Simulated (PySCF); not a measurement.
**HF/ma-def2-TZVP (core potential) run of SnNH4F (SMILES [NH2][SnH2][F])**

What is the vertical singlet–triplet gap of SnNH4F at HF/ma-def2-TZVP (core potential)? 

Program for the calculation: PySCF 2.14.0.

### Step 1. The structure to begin with

SnNH4F has 7 atoms, charge 0, and is taken as a singlet. SMILES: `[NH2][SnH2][F]`. The shape is that of a PBE0-D4/def2-TZVP optimisation. This is one conformer, not always the lowest.

Bond lengths: N1–Sn2 1.995 Å, Sn2–F3 1.926 Å, N1–H4 1.008 Å, N1–H5 1.008 Å, Sn2–H6 1.699 Å, Sn2–H7 1.699 Å. Angles: N1–Sn2–F3 105.2°, N1–Sn2–H6 111.6°, N1–Sn2–H7 111.8°, F3–Sn2–H6 103.8°, F3–Sn2–H7 103.8°, Sn2–N1–H4 117.7°, Sn2–N1–H5 117.8°, H6–Sn2–H7 119.0°, H4–N1–H5 110.3°.

### Step 2. The energy at HF/ma-def2-TZVP (core potential)

File input.py:

```python
from pyscf import gto, scf

mol = gto.M(
    atom='''
N     -0.824600     0.088300    -0.943000
Sn     0.497700    -0.065100     0.542900
F      0.233900    -1.827500     1.272400
H     -1.584200     0.741400    -0.829600
H     -0.469500     0.125500    -1.885700
H      0.113100     0.971100     1.833800
H      2.094900    -0.101800    -0.036600
''',
    max_memory=1860,
    basis='ma-def2-tzvp',
    verbose=3,
    ecp={'Sn': 'def2-svp'},
    spin=0,
)

mf = scf.RHF(mol)
mf.conv_tol = 1e-10
mf.kernel()
if not mf.converged:
    mf = mf.newton().run(mf.mo_coeff, mf.mo_occ)

e_final = mf.e_tot
print('E = %.10f Eh' % e_final)
```

On the command line:

```bash
OMP_NUM_THREADS=1 python input.py
```

Log:

```text
converged SCF energy = -369.661058487214
E = -369.6610584872 Eh
```

It took 8.1 s on 1 thread of Arm Neoverse V1, shared host; peak memory 0.56 GiB.

### Step 3. The triplet at the same level

File input.py:

```python
from pyscf import gto

mol = gto.Mole()
mol.atom = '''
N       -0.824600       0.088300      -0.943000
Sn       0.497700      -0.065100       0.542900
F        0.233900      -1.827500       1.272400
H       -1.584200       0.741400      -0.829600
H       -0.469500       0.125500      -1.885700
H        0.113100       0.971100       1.833800
H        2.094900      -0.101800      -0.036600
'''
mol.max_memory = 1860
mol.verbose = 3
mol.basis = 'ma-def2-tzvp'
mol.ecp = {'Sn': 'def2-svp'}
mol.spin = 2
mol.build()

mf = mol.UHF()
mf.conv_tol = 1e-10
mf.kernel()
if not mf.converged:
    mf = mf.newton().run(mf.mo_coeff, mf.mo_occ)

etot = mf.e_tot
print('E = %.10f Eh' % etot)
```

On the command line:

```bash
OMP_NUM_THREADS=1 python input.py
```

Log:

```text
WARN: HOMO -0.410768232509131 >= LUMO -0.62427012069783

WARN: HOMO -0.0313843866021273 >= LUMO -0.13429320353664

converged SCF energy = -369.49011600261  <S^2> = 2.0094333  2S+1 = 3.0062823
E = -369.4901160026 Eh
```

It took 19 s on 1 thread of Arm Neoverse V1, shared host; peak memory 0.58 GiB.

### Step 4. What came out

At HF/ma-def2-TZVP (core potential):

| quantity | value |
| --- | --- |
| singlet: total energy | -369.66106 Eh |
| singlet: dipole moment | 4.08 D |
| singlet: HOMO energy | -11.25 eV |
| singlet: LUMO energy | 0.75 eV |
| singlet: HOMO–LUMO gap | 11.99 eV |
| triplet: total energy | -369.49012 Eh |
| triplet: dipole moment | 0.70 D |
| triplet: HOMO energy (highest over α and β) | -4.21 eV |
| triplet: LUMO energy (lowest over α and β) | -1.19 eV |
| triplet: ⟨S²⟩ | 2.009 |
| vertical energy of the triplet above the singlet | 4.652 eV |

**Reading.** At this shape the triplet lies 4.65 eV (107 kcal/mol) above the singlet. Mulliken charges (singlet) run from -0.92 on N1 to +1.11 on Sn2. Mulliken charges (triplet) run from -0.55 on F3 to +0.42 on Sn2; they depend strongly on the basis.
